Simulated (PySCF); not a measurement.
# [SiCl3]+ (SMILES Cl[Si+](Cl)Cl): CCSDT(Q)/STO-3G

Aim: the energy change on altering one bond length of [SiCl3]+ at CCSDT(Q)/STO-3G, from 2 runs. Input form: a Python script.

The calculation is run with PySCF 2.14.0.

8 further runs of the same task are left out: 1 that didn't finish, 7 set aside as unsound or not needed.

### 1 Starting point

[SiCl3]+: 4 atoms, total charge +1, spin state singlet. SMILES: `Cl[Si+](Cl)Cl`. The shape is that of a PBE0-D4/def2-TZVP optimisation.

Bond lengths: Cl1–Si2 1.947 Å, Si2–Cl3 1.947 Å, Si2–Cl4 1.947 Å. Angles: Cl1–Si2–Cl3 120.0°, Cl1–Si2–Cl4 120.0°, Cl3–Si2–Cl4 120.0°.

### 2 The energy at CCSDT(Q)/STO-3G

run.py

```python
from pyscf import gto, scf, cc

mol = gto.M(
    atom='''
Cl      -1.556000      -0.622300       0.990900
Si       0.000000      -0.000100      -0.000100
Cl       1.772000      -0.669600       0.449500
Cl      -0.216000       1.292000      -1.440300
''',
    basis='sto-3g',
    charge=1,
    verbose=4,
    max_memory=1860,
)

mf = scf.RHF(mol)
mf.conv_tol = 1e-10
mf.kernel()
if not mf.converged:
    mf = mf.newton().run(mf.mo_coeff, mf.mo_occ)

mycc = cc.CCSDT(mf, frozen=20)
mycc.kernel()
e_bracket, e_q = mycc.ccsdt_q()
e_final = mycc.e_tot + e_q
print('E = %.10f Eh' % e_final)
```

Started as:

```
$ OMP_NUM_THREADS=1 python run.py
```

Standard output:

```text
PySCF version 2.14.0

[INPUT] num. atoms = 4
[INPUT] num. electrons = 64
[INPUT] charge = 1
[INPUT] spin (= nelec alpha-beta = 2S) = 0
[INPUT] symmetry False subgroup None
[INPUT] Mole.unit = angstrom
[INPUT] Symbol           X                Y                Z      unit          X                Y                Z       unit  Magmom
[INPUT]  1 Cl    -1.556000000000  -0.622300000000   0.990900000000 AA   -2.940413849823  -1.175976567317   1.872529616832 Bohr   0.0
[INPUT]  2 Si     0.000000000000  -0.000100000000  -0.000100000000 AA    0.000000000000  -0.000188972612  -0.000188972612 Bohr   0.0
[INPUT]  3 Cl     1.772000000000  -0.669600000000   0.449500000000 AA    3.348594692729  -1.265360613009   0.849431892992 Bohr   0.0
[INPUT]  4 Cl    -0.216000000000   1.292000000000  -1.440300000000 AA   -0.408180842906   2.441526152938  -2.721772537211 Bohr   0.0

nuclear repulsion = 330.127151083418
number of shells = 20
number of NR pGTOs = 108
number of NR cGTOs = 36
basis = sto-3g
ecp = {}

******** <class 'pyscf.scf.hf.RHF'> ********
method = RHF
initial guess = minao
damping factor = 0
level_shift factor = 0
DIIS = <class 'pyscf.scf.diis.CDIIS'>
diis_start_cycle = 1
diis_space = 8
diis_damp = 0
SCF conv_tol = 1e-10
SCF conv_tol_grad = None
SCF max_cycles = 50
direct_scf = True
direct_scf_tol = 1e-13
Set gradient conv threshold to 1e-05
Initial guess from minao.
init E= -1649.12131964317
  HOMO = -0.520074773887282  LUMO = -0.00531898065711889  gap/eV = 14.00722
cycle= 1 E= -1649.04240226882  delta_E= 0.0789  |g|= 0.529  |ddm|= 2.71
  HOMO = -0.676049310404589  LUMO = -0.26960955621557  gap/eV = 11.05979
cycle= 2 E= -1649.17132167978  delta_E= -0.129  |g|= 0.178  |ddm|= 1.55
  HOMO = -0.688935509081421  LUMO = -0.167492817294346  gap/eV = 14.18918
cycle= 3 E= -1649.18445091231  delta_E= -0.0131  |g|= 0.0154  |ddm|= 0.348
  HOMO = -0.689673636803626  LUMO = -0.161963097118431  gap/eV = 14.35974
cycle= 4 E= -1649.18467538222  delta_E= -0.000224  |g|= 0.0027  |ddm|= 0.0614
  HOMO = -0.689582610359467  LUMO = -0.162949115335922  gap/eV = 14.33043
cycle= 5 E= -1649.1846842597  delta_E= -8.88e-06  |g|= 0.000766  |ddm|= 0.0108
  HOMO = -0.689554647790319  LUMO = -0.162830853272894  gap/eV = 14.33288
cycle= 6 E= -1649.18468490647  delta_E= -6.47e-07  |g|= 9.29e-05  |ddm|= 0.00325
  HOMO = -0.689541506473827  LUMO = -0.162852797623589  gap/eV = 14.33193
cycle= 7 E= -1649.18468491679  delta_E= -1.03e-08  |g|= 7.33e-06  |ddm|= 0.000421
  HOMO = -0.689540018648274  LUMO = -0.162851598743911  gap/eV = 14.33192
cycle= 8 E= -1649.18468491682  delta_E= -2.75e-11  |g|= 4.58e-07  |ddm|= 2.23e-05
  HOMO = -0.689539996615185  LUMO = -0.162851713381277  gap/eV = 14.33192
Extra cycle  E= -1649.18468491683  delta_E= -4.55e-12  |g|= 1.43e-07  |ddm|= 1.33e-06
converged SCF energy = -1649.18468491683

******** <class 'pyscf.cc.rccsdt.RCCSDT'> ********
RCCSDT nocc = 12, nmo = 16
Allocating only the i<=j<=k part of the T3 amplitude in memory
frozen orbitals 20
max_cycle = 50
conv_tol = 1e-07
conv_tol_normt = 1e-06
diis with the T3 amplitude
diis_space = 6
diis_start_cycle = 0
diis_start_energy_diff = 1e+09
einsum_backend: numpy
_make_eris_incore_RCCSDT
blksize  8    blksize_oovv  4    blksize_oooo  4    blksize_vvvv  1

WARN: A large `blksize` is being used, which may cause large memory consumption
      for storing contraction intermediates. If memory is sufficient, consider using
      `pyscf.cc.rccsdt_highm.RCCSDT` instead.

Approximate memory usage estimate
    T3 memory                 182 KB
    R3 memory                 182 KB
    Symmetrized T3 memory    78.0 KB
    ERIs memory               512 KB
    T1-ERIs memory            512 KB
    Intermediates memory      512 KB
    Block workspace           128 KB
    T3 einsum buffer          128 KB
Init t2, MP2 energy = -1649.246873569536  E_corr(MP2) -0.062188652711
Init E_corr(RCCSDT) = -0.0621886527107722
cycle =  1  E_corr(RCCSDT) = -0.068025433884  dE = -5.836781173112e-03  norm(d tamps) = 6.13452888e-02
cycle =  2  E_corr(RCCSDT) = -0.076477935547  dE = -8.452501663110e-03  norm(d tamps) = 3.13662569e-02
cycle =  3  E_corr(RCCSDT) = -0.076645491417  dE = -1.675558695339e-04  norm(d tamps) = 1.46989912e-02
cycle =  4  E_corr(RCCSDT) = -0.079248749882  dE = -2.603258465823e-03  norm(d tamps) = 7.46388828e-03
cycle =  5  E_corr(RCCSDT) = -0.079186272927  dE =  6.247695558413e-05  norm(d tamps) = 1.34251600e-03
cycle =  6  E_corr(RCCSDT) = -0.079160246866  dE =  2.602606098205e-05  norm(d tamps) = 5.65151993e-04
cycle =  7  E_corr(RCCSDT) = -0.079163331845  dE = -3.084979329881e-06  norm(d tamps) = 1.44171581e-04
cycle =  8  E_corr(RCCSDT) = -0.079165160796  dE = -1.828951249089e-06  norm(d tamps) = 5.51457160e-05
cycle =  9  E_corr(RCCSDT) = -0.079166668014  dE = -1.507217183380e-06  norm(d tamps) = 2.68997314e-05
cycle = 10  E_corr(RCCSDT) = -0.079166788045  dE = -1.200318356098e-07  norm(d tamps) = 7.71574470e-06
cycle = 11  E_corr(RCCSDT) = -0.079166818601  dE = -3.055530820029e-08  norm(d tamps) = 3.27890592e-06
cycle = 12  E_corr(RCCSDT) = -0.079166964452  dE = -1.458517823738e-07  norm(d tamps) = 1.46984649e-06
cycle = 13  E_corr(RCCSDT) = -0.079166970504  dE = -6.051567455478e-09  norm(d tamps) = 6.23937955e-07
RCCSDT converged
E(RCCSDT) = -1649.263851887329   E_corr = -0.07916697050404112
E_corr(same-spin) = -0.0163497173495219
E_corr(oppo-spin) = -0.0628172531545192
_make_eris_incore_RCCSDT
[Q] correction =  5.886344355629e-04    (Q) correction = -4.058835063420e-05
E = -1649.2638924757 Eh
```

Run time: 6.3 s. Hardware: 1 thread of Arm Neoverse V1, shared host; peak memory 0.11 GiB.

### 3 The distorted shape at the same level

start.xyz

```xyz
4
Cl3Si
Cl    -1.448003    -1.268333     1.710982
Si     0.107997    -0.646133     0.719982
Cl     1.879997    -1.315633     1.169582
Cl    -0.216000     1.292000    -1.440300
```

calc.py

```python
from pyscf import gto, cc

molecule = gto.Mole()
molecule.atom = 'start.xyz'
molecule.charge = 1
molecule.basis = 'sto-3g'
molecule.verbose = 3
molecule.max_memory = 1860
molecule.build()

mf = molecule.RHF()
mf.conv_tol = 1e-10
mf.kernel()
if not mf.converged:
    mf = mf.newton().run(mf.mo_coeff, mf.mo_occ)

mycc = cc.CCSDT(mf, frozen=20)
mycc.kernel()
e_bracket, e_q = mycc.ccsdt_q()
etot = mycc.e_tot + e_q
print(f'total energy: {etot:.8f} hartree')
```

Started as:

```
$ OMP_NUM_THREADS=1 python calc.py
```

Standard output:

```text
converged SCF energy = -1649.04883849236
_make_eris_incore_RCCSDT

WARN: A large `blksize` is being used, which may cause large memory consumption
      for storing contraction intermediates. If memory is sufficient, consider using
      `pyscf.cc.rccsdt_highm.RCCSDT` instead.

RCCSDT converged
E(RCCSDT) = -1649.179283149915   E_corr = -0.130444657555732
E_corr(same-spin) = -0.0145256286506927
E_corr(oppo-spin) = -0.115919028905039
_make_eris_incore_RCCSDT
total energy: -1649.17985243 hartree
```

It took 6.9 s on 1 thread of Arm Neoverse V1, shared host; peak memory 0.12 GiB.

### 4 What came out

Level: CCSDT(Q)/STO-3G, 20 core orbitals frozen.

| quantity | value |
| --- | --- |
| first shape: total energy | -1649.26389 Eh |
| first shape: HOMO energy (Hartree–Fock orbitals) | -18.76 eV |
| first shape: LUMO energy (Hartree–Fock orbitals) | -4.43 eV |
| first shape: HOMO–LUMO gap (Hartree–Fock orbitals) | 14.33 eV |
| first shape: correlation energy (20 core orbitals frozen) | -79.2 mEh |
| first shape: T1 diagnostic | 0.013 |
| distorted shape: total energy | -1649.17985 Eh |
| distorted shape: HOMO energy (Hartree–Fock orbitals) | -15.81 eV |
| distorted shape: LUMO energy (Hartree–Fock orbitals) | -7.28 eV |
| distorted shape: HOMO–LUMO gap (Hartree–Fock orbitals) | 8.52 eV |
| distorted shape: correlation energy (20 core orbitals frozen) | -131.0 mEh |
| distorted shape: T1 diagnostic | 0.016 |
| energy change with the Si2–Cl4 bond stretched from 1.947 to 2.920 Å | 2.287 eV |

In words: With the Si2–Cl4 bond stretched from 1.947 to 2.920 Å the energy rises by 2.29 eV (53 kcal/mol). The first shape isn't relaxed at this level, so the change isn't measured from a minimum. The minimal basis adds a large error of its own. Mulliken charges (first shape) of the mean-field density run from -0.08 on Cl1 to +1.24 on Si2; they depend strongly on the basis. Mulliken charges (distorted shape) of the mean-field density run from -0.10 on Cl1 to +1.13 on Si2.
